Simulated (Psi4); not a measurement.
# CCSD/6-31G(d) (spherical functions) run of CH2BCl2F (SMILES FB(Cl)CCl)

Aim: the energy change on altering one bond length of CH2BCl2F at CCSD/6-31G* (spherical functions), from 2 runs. 

Program for the calculation: Psi4 1.11.

3 further runs of the same task are left out: 3 set aside as unsound or not needed.

### 1 The structure to begin with

CH2BCl2F has 7 atoms, charge 0, and is taken as a singlet. As SMILES, `FB(Cl)CCl`. The shape is that of a PBE0-D4/def2-TZVP optimisation. This is one conformer, not always the lowest.

Bond lengths: F1–B2 1.315 Å, B2–Cl3 1.747 Å, B2–C4 1.569 Å, C4–Cl5 1.795 Å, C4–H6 1.089 Å, C4–H7 1.087 Å. Angles: F1–B2–Cl3 118.1°, F1–B2–C4 120.1°, Cl3–B2–C4 121.8°, B2–C4–Cl5 103.6°, B2–C4–H6 113.2°, B2–C4–H7 114.4°, Cl5–C4–H6 107.3°, Cl5–C4–H7 107.4°, H6–C4–H7 110.3°.

### 2 The energy at CCSD/6-31G(d) (spherical functions)

calc.py

```python
import psi4

psi4.set_memory(2200000000)
psi4.set_num_threads(1)
psi4.core.set_output_file('ch2bcl2f.out', False)

mol = psi4.geometry("""
F      1.449400    -0.768200     1.018700
B      0.354900    -0.746900     0.290100
Cl    -0.248500    -2.263700    -0.333500
C     -0.356700     0.616100    -0.021200
Cl     0.484700     1.203800    -1.493400
H     -0.209600     1.364300     0.756900
H     -1.413000     0.526600    -0.263300
units angstrom
symmetry c1
no_reorient
no_com
""")

psi4.set_options({
    'basis': '6-31G*',
    'reference': 'rhf',
    'puream': True,
    'e_convergence': 1e-09,
    'd_convergence': 1e-08,
    'scf_type': 'pk',
    'num_frozen_docc': 13,
})

result, w = psi4.energy('ccsd', return_wfn=True)
print(f'ccsd energy: {result:.10f} Eh')
for k, v in sorted(psi4.core.scalar_variables().items()):
    print(f'{k:45s} {v:18.10f}')
```

Run with:

```sh
$ python calc.py
```

ch2bcl2f.out (excerpt; [...] marks lines left out):

```text
[...]
  Running in c1 symmetry.
[...]
  Nuclear repulsion =  251.699498113820738
[...]
  Multiplicity = 1
[...]
  Nalpha       = 28
  Nbeta        = 28
[...]
    Number of basis functions: 82
[...]
   @RHF iter   1: -1082.16690148173757   -5.39131e-01   3.98570e-03 ADIIS/DIIS
[...]
   @RHF iter  12: -1082.22297085296168   -5.91172e-12   5.43422e-09 DIIS
[...]
    Orbital Energies [Eh]
    ---------------------
    Doubly Occupied:
       1A   -104.828808     2A   -104.827331     3A    -26.331686
       4A    -11.294452     5A    -10.571014     6A    -10.566469
       7A     -8.039066     8A     -8.036855     9A     -8.036418
      10A     -8.035025    11A     -8.031632    12A     -8.031476
      13A     -7.732825    14A     -1.645450    15A     -1.155626
      16A     -1.127659    17A     -0.937445    18A     -0.803409
      19A     -0.724330    20A     -0.703254    21A     -0.666782
      22A     -0.625434    23A     -0.575485    24A     -0.541403
      25A     -0.494805    26A     -0.482194    27A     -0.453290
      28A     -0.442087
[...]
  @RHF Final Energy: -1082.22297085296168
   => Energetics <=
    Nuclear Repulsion Energy =            251.6994981138207379
    One-Electron Energy =               -1996.3615203103638578
    Two-Electron Energy =                 662.4390513435814682
    Total Energy =                      -1082.2229708529616801
[...]
 Multipole Moments:
 ------------------------------------------------------------------------------------
     Multipole            Electronic (a.u.)      Nuclear  (a.u.)        Total (a.u.)
 ------------------------------------------------------------------------------------
 L = 1.  Multiply by 2.5417464519 to convert [e a0] to [Debye]
 Dipole X            :        -29.0631926           28.4813852           -0.5818074
 Dipole Y            :         43.8994081          -43.6131782            0.2862298
 Dipole Z            :         38.4904925          -37.9307718            0.5597207
 Magnitude           :                                                    0.8565714
[...]
      * MP2 total energy                      = -1082.849677783686047
[...]
      * CCSD total energy                     = -1082.890105067728200
```

Standard output:

```text
ccsd energy: -1082.8901050677 Eh
CC D1 DIAGNOSTIC                                    0.0504360201
CC D2 DIAGNOSTIC                                    0.1462337689
CC NEW D1 DIAGNOSTIC                                0.0504360201
CC T1 DIAGNOSTIC                                    0.0119089614
CCSD CORRELATION ENERGY                            -0.6671342148
CCSD DOUBLES ENERGY                                -0.6671342148
CCSD ITERATIONS                                    17.0000000000
CCSD OPPOSITE-SPIN CORRELATION ENERGY              -0.5118406902
CCSD SAME-SPIN CORRELATION ENERGY                  -0.1552935245
CCSD SINGLES ENERGY                                 0.0000000000
CCSD TOTAL ENERGY                               -1082.8901050677
CURRENT CORRELATION ENERGY                         -0.6671342148
CURRENT ENERGY                                  -1082.8901050677
CURRENT REFERENCE ENERGY                        -1082.2229708530
DD SOLVATION ENERGY                                 0.0000000000
HF KINETIC ENERGY                                1082.5582709480
HF POTENTIAL ENERGY                             -2164.7812418010
HF TOTAL ENERGY                                 -1082.2229708530
HF VIRIAL RATIO                                     1.9996902706
MP2 CORRELATION ENERGY                             -0.6267069307
MP2 DOUBLES ENERGY                                 -0.6267069307
MP2 OPPOSITE-SPIN CORRELATION ENERGY               -0.4598260634
MP2 SAME-SPIN CORRELATION ENERGY                   -0.1668808674
MP2 SINGLES ENERGY                                 -0.0000000000
MP2 TOTAL ENERGY                                -1082.8496777837
NUCLEAR REPULSION ENERGY                          251.6994981138
ONE-ELECTRON ENERGY                             -1996.3615203104
PCM POLARIZATION ENERGY                             0.0000000000
PE ENERGY                                           0.0000000000
SCF ITERATION ENERGY                            -1082.2229708530
SCF ITERATIONS                                     12.0000000000
SCF TOTAL ENERGY                                -1082.2229708530
TWO-ELECTRON ENERGY                               662.4390513436
```

It took 19 s on 1 thread of Intel Xeon 6975P-C (Granite Rapids), shared host; peak memory 0.45 GiB.

### 3 The distorted shape, same level

ch2bcl2f.xyz

```xyz
7
CH2BCl2F
F      1.766298    -0.741349     1.091332
B      0.671798    -0.720049     0.362732
Cl     0.068398    -2.236849    -0.260868
C     -0.039802     0.642951     0.051432
Cl     0.801598     1.230651    -1.420768
H      0.107298     1.391151     0.829532
H     -1.413000     0.526600    -0.263300
```

run_ase.py

```python
import numpy as np
from ase.calculators.psi4 import Psi4
from ase.io import read

mol = read('ch2bcl2f.xyz')
calc = Psi4(atoms=mol, method='ccsd', basis='6-31G*', memory='2200MB', num_threads=1, charge=0, multiplicity=1, label='calc')
calc.psi4.set_options({'puream': True, 'e_convergence': 1e-09, 'd_convergence': 1e-08, 'scf_type': 'pk', 'num_frozen_docc': 13})
mol.calc = calc

print(f'energy: {mol.get_potential_energy():.6f} eV')
```

Run with:

```sh
$ python run_ase.py
```

calc.dat (excerpt; [...] marks lines left out):

```text
[...]
  Running in c1 symmetry.
[...]
  Nuclear repulsion =  250.303040810500875
[...]
  Multiplicity = 1
[...]
  Nalpha       = 28
  Nbeta        = 28
[...]
    Number of basis functions: 82
[...]
   @RHF iter   1: -1082.12177522689353   -6.73548e-01   3.91539e-03 ADIIS/DIIS
[...]
   @RHF iter  12: -1082.17852534519147   -6.59384e-12   6.14479e-09 DIIS
[...]
    Orbital Energies [Eh]
    ---------------------
    Doubly Occupied:
       1A   -104.831231     2A   -104.827816     3A    -26.334258
       4A    -11.325829     5A    -10.570166     6A    -10.570007
       7A     -8.038717     8A     -8.038064     9A     -8.035852
      10A     -8.035398    11A     -8.035299    12A     -8.035146
      13A     -7.735688    14A     -1.647815    15A     -1.153468
      16A     -1.127011    17A     -0.920657    18A     -0.801586
      19A     -0.720534    20A     -0.705575    21A     -0.668654
      22A     -0.585281    23A     -0.563705    24A     -0.542472
      25A     -0.493710    26A     -0.480633    27A     -0.446768
      28A     -0.438747
[...]
  @RHF Final Energy: -1082.17852534519147
   => Energetics <=
    Nuclear Repulsion Energy =            250.3030408105008746
    One-Electron Energy =               -1993.5429625874824069
    Two-Electron Energy =                 661.0613964317901718
    Total Energy =                      -1082.1785253451914741
[...]
 Multipole Moments:
 ------------------------------------------------------------------------------------
     Multipole            Electronic (a.u.)      Nuclear  (a.u.)        Total (a.u.)
 ------------------------------------------------------------------------------------
 L = 1.  Multiply by 2.5417464519 to convert [e a0] to [Debye]
 Dipole X            :          2.6921812           -3.1960254           -0.5038442
 Dipole Y            :         -3.0273733            3.3318541            0.3044808
 Dipole Z            :          0.3780492            0.1600446            0.5380938
 Magnitude           :                                                    0.7975667
[...]
      * MP2 total energy                      = -1082.810884585757549
[...]
      * CCSD total energy                     = -1082.853127998066611
```

On the terminal:

```text
energy: -29465.934474 eV
```

Run time: 18 s. Hardware: 1 thread of Intel Xeon 6975P-C (Granite Rapids), shared host; peak memory 0.45 GiB.

### 4 Results

Level: CCSD/6-31G* (spherical functions), 13 core orbitals frozen.

| quantity | value |
| --- | --- |
| first shape: total energy | -1082.89011 Eh |
| first shape: HOMO energy (Hartree–Fock orbitals) | -12.03 eV |
| first shape: LUMO energy (Hartree–Fock orbitals) | 2.84 eV |
| first shape: HOMO–LUMO gap (Hartree–Fock orbitals) | 14.87 eV |
| first shape: correlation energy (13 core orbitals frozen) | -667.1 mEh |
| first shape: T1 diagnostic | 0.012 |
| distorted shape: total energy | -1082.85313 Eh |
| distorted shape: HOMO energy (Hartree–Fock orbitals) | -11.94 eV |
| distorted shape: LUMO energy (Hartree–Fock orbitals) | 2.81 eV |
| distorted shape: HOMO–LUMO gap (Hartree–Fock orbitals) | 14.75 eV |
| distorted shape: correlation energy (13 core orbitals frozen) | -674.6 mEh |
| distorted shape: T1 diagnostic | 0.012 |
| energy change with the C4–H7 bond stretched from 1.087 to 1.414 Å | 1.006 eV |

What this shows: With the C4–H7 bond stretched from 1.087 to 1.414 Å the energy rises by 1.01 eV (97 kJ/mol). The first shape isn't relaxed at this level, so the change isn't measured from a minimum.
